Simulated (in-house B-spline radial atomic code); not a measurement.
# Rg⁸⁰⁺: symmetry-violating constants of one valence electron

Aim: for Rg⁸⁰⁺, one electron outside the core [Ar] 3d10 4s2, the dipole amplitudes that the weak charge of the nucleus induces, the enhancement of an electron EDM and the field-shift constants, at three levels.

Program: an in-house B-spline radial atomic code, version 1. Level of theory: Dirac-Hartree-Fock, RPA and Brueckner orbitals, sums over states, B-spline basis. These are calculated values, not measurements, unless marked.

## Step 1: The system

* element: roentgenium (Z = 111)
* charge: +80
* closed core: [Ar] 3d10 4s2
* nucleus: mass number 282, rms radius 6.052 fm
* note: configuration taken from the isoelectronic series

## Step 2: The run and its levels

Settings of the run, as the program recorded them:

```ini
basis_form = 2
Z = 111
core_configuration = [Ar] 3d10 4s2
rms_radius = 6.0522139476378785
mass_number = 282
speed_of_light = 137.035999084
box_radius = 0.864
lmax = 6
intervals = 52
virtual_cutoff = 24642.0
```

Started as:

```sh
python run_mb.py task.json out
```

task.json holds these settings.

The program writes no log. Results of the run, from its result record (rounded, main fields):

```text
status: converged
levels_used [hartree]:
  5s1/2: [-170.3109, -170.3512]
  6s1/2: [-111.1846, -111.2041]
  7s1/2: [-59.92372, -59.944]
  4p1/2: [-278.3407, -278.4133]
  5p1/2: [-166.4079, -166.4553]
  6p1/2: [-109.0246, -109.0506]
  4p3/2: [-244.3507, -244.4089]
  5p3/2: [-150.4083, -150.4394]
  6p3/2: [-98.23577, -98.25654]
  4d3/2: [-233.184, -233.3584]
  5d3/2: [-145.109, -145.1543]
  6d3/2: [-95.49483, -95.52188]
  4d5/2: [-227.0449, -227.142]
  5d5/2: [-142.0865, -142.1223]
  6d5/2: [-93.24532, -93.26866]
lowest_core_excitation [hartree]: 7.19726
```

Wall time 26 s (1 thread of Arm Neoverse N1, shared host); peak memory 0.21 GiB.

States that the finite box pushes up (6d5/2, 7s1/2) are left out of the tables; the next lower states can be squeezed a little too.

Valence levels (eV):

| state | DHF | Brueckner | shift |
| --- | --- | --- | --- |
| 5s1/2 | -4634.40 | -4635.49 | -1.10 |
| 6s1/2 | -3025.49 | -3026.02 | -0.530 |
| 4p1/2 | -7574.04 | -7576.01 | -1.97 |
| 5p1/2 | -4528.19 | -4529.48 | -1.29 |
| 6p1/2 | -2966.71 | -2967.42 | -0.710 |
| 4p3/2 | -6649.12 | -6650.70 | -1.58 |
| 5p3/2 | -4092.82 | -4093.66 | -0.847 |
| 6p3/2 | -2673.13 | -2673.70 | -0.565 |
| 4d3/2 | -6345.26 | -6350.00 | -4.74 |

## Step 3: Parity-violating amplitudes

From the result record:

```text
pnc:
  - ["6s1/2", "5s1/2", 0.19193, 0.19002, 0.1909]
  - ["4d3/2", "5s1/2", 0.46032, 0.46511, 0.46554]
  - ["5p1/2", "4p1/2", 0.07128, 0.13504, 0.1312]
  - ["4p3/2", "4p1/2", 0.69379, 0.94366, 0.92629]
  - ["7s1/2", "5s1/2", 0.29937, 0.3007, 0.30347]
```

Size of E1 per unit weak charge (10⁻¹¹ e bohr):

| pair of states | DHF | RPA | Brueckner + RPA |
| --- | --- | --- | --- |
| 6s1/2 – 5s1/2 | 0.1919 | 0.1900 | 0.1909 |
| 4d3/2 – 5s1/2 | 0.4603 | 0.4651 | 0.4655 |
| 5p1/2 – 4p1/2 | 0.07128 | 0.1350 | 0.1312 |
| 4p3/2 – 4p1/2 | 0.6938 | 0.9437 | 0.9263 |

## Step 4: T-violating constants

The record's fields for this part:

```text
edm:
  - ["5s1/2", 2002.7, 2202.9, 2208.0, -17.623, -19.384, -19.429]
  - ["6s1/2", 3267.7, 3553.7, 3566.0, -28.781, -31.297, -31.405]
  - ["4p1/2", -938.41, -2338.0, -2295.9, 8.2417, 20.536, 20.167]
  - ["5p1/2", -2051.7, -2263.5, -2268.7, 18.056, 19.918, 19.964]
```

Enhancement factor of the electron EDM:

| state | DHF | RPA | Brueckner + RPA |
| --- | --- | --- | --- |
| 5s1/2 | 2003 | 2203 | 2208 |
| 6s1/2 | 3268 | 3554 | 3566 |
| 4p1/2 | -938.4 | -2338 | -2296 |
| 5p1/2 | -2052 | -2264 | -2269 |

## Step 5: Field shifts

From the result record:

```text
field_shift [state, GHz/fm^2 (three levels)]:
  - ["5s1/2", 48350.0, 47477.0, 47496.0]
  - ["6s1/2", 30322.0, 29694.0, 29706.0]
  - ["4p1/2", 25021.0, 19679.0, 19715.0]
  - ["5p1/2", 11763.0, 9370.9, 9384.6]
  - ["4p3/2", 0.25795, -3862.0, -3865.1]
  - ["5p3/2", 0.12823, -1482.3, -1483.9]
  - ["4d3/2", 0.0051776, -3373.6, -3378.5]
  - ["5d3/2", 0.0028709, -1436.9, -1437.4]
  - ["4d5/2", 3.8803e-07, -3009.6, -3012.1]
  - ["5d5/2", 2.4348e-07, -1262.1, -1262.8]
```

Field-shift constants (GHz/fm²):

| state | DHF | RPA | Brueckner + RPA |
| --- | --- | --- | --- |
| 5s1/2 | 48350 | 47477 | 47496 |
| 6s1/2 | 30322 | 29694 | 29706 |
| 4p1/2 | 25021 | 19679 | 19715 |
| 5p1/2 | 11763 | 9371 | 9385 |
| 4p3/2 | 0.2580 | -3862 | -3865 |
| 5p3/2 | 0.1282 | -1482 | -1484 |
| 4d3/2 | 0.005178 | -3374 | -3378 |
| 5d3/2 | 0.002871 | -1437 | -1437 |

## Step 6: Summary of results

| quantity | value |
| --- | --- |
| E1 (6s1/2 – 5s1/2) per unit weak charge | 0.1909 × 10⁻¹¹ e bohr |
| EDM enhancement, 5s1/2 | 2208 |
| atomic EDM per C_SP and nucleon, 5s1/2 | -19.43 × 10⁻²⁰ e cm |
| field shift, 5s1/2 | 47496 GHz/fm² |

What this shows: The 6s1/2 – 5s1/2 amplitude changes by -1.00 % from DHF to RPA and by +0.46 % more on Brueckner orbitals. The EDM enhancement of 5s1/2 is 2208, so in that state the EDM exceeds the electron's own. It is not the lowest valence state computed (4p1/2). These effects come from s and p1/2 electrons at the nucleus and grow steeply with Z. 4p3/2 has no density at the nucleus, so its DHF field shift is near zero; the RPA value, -3862 GHz/fm², comes from the core's response and has the opposite sign to that of the s states. Breit, QED, the neutron skin and higher orders are left out.
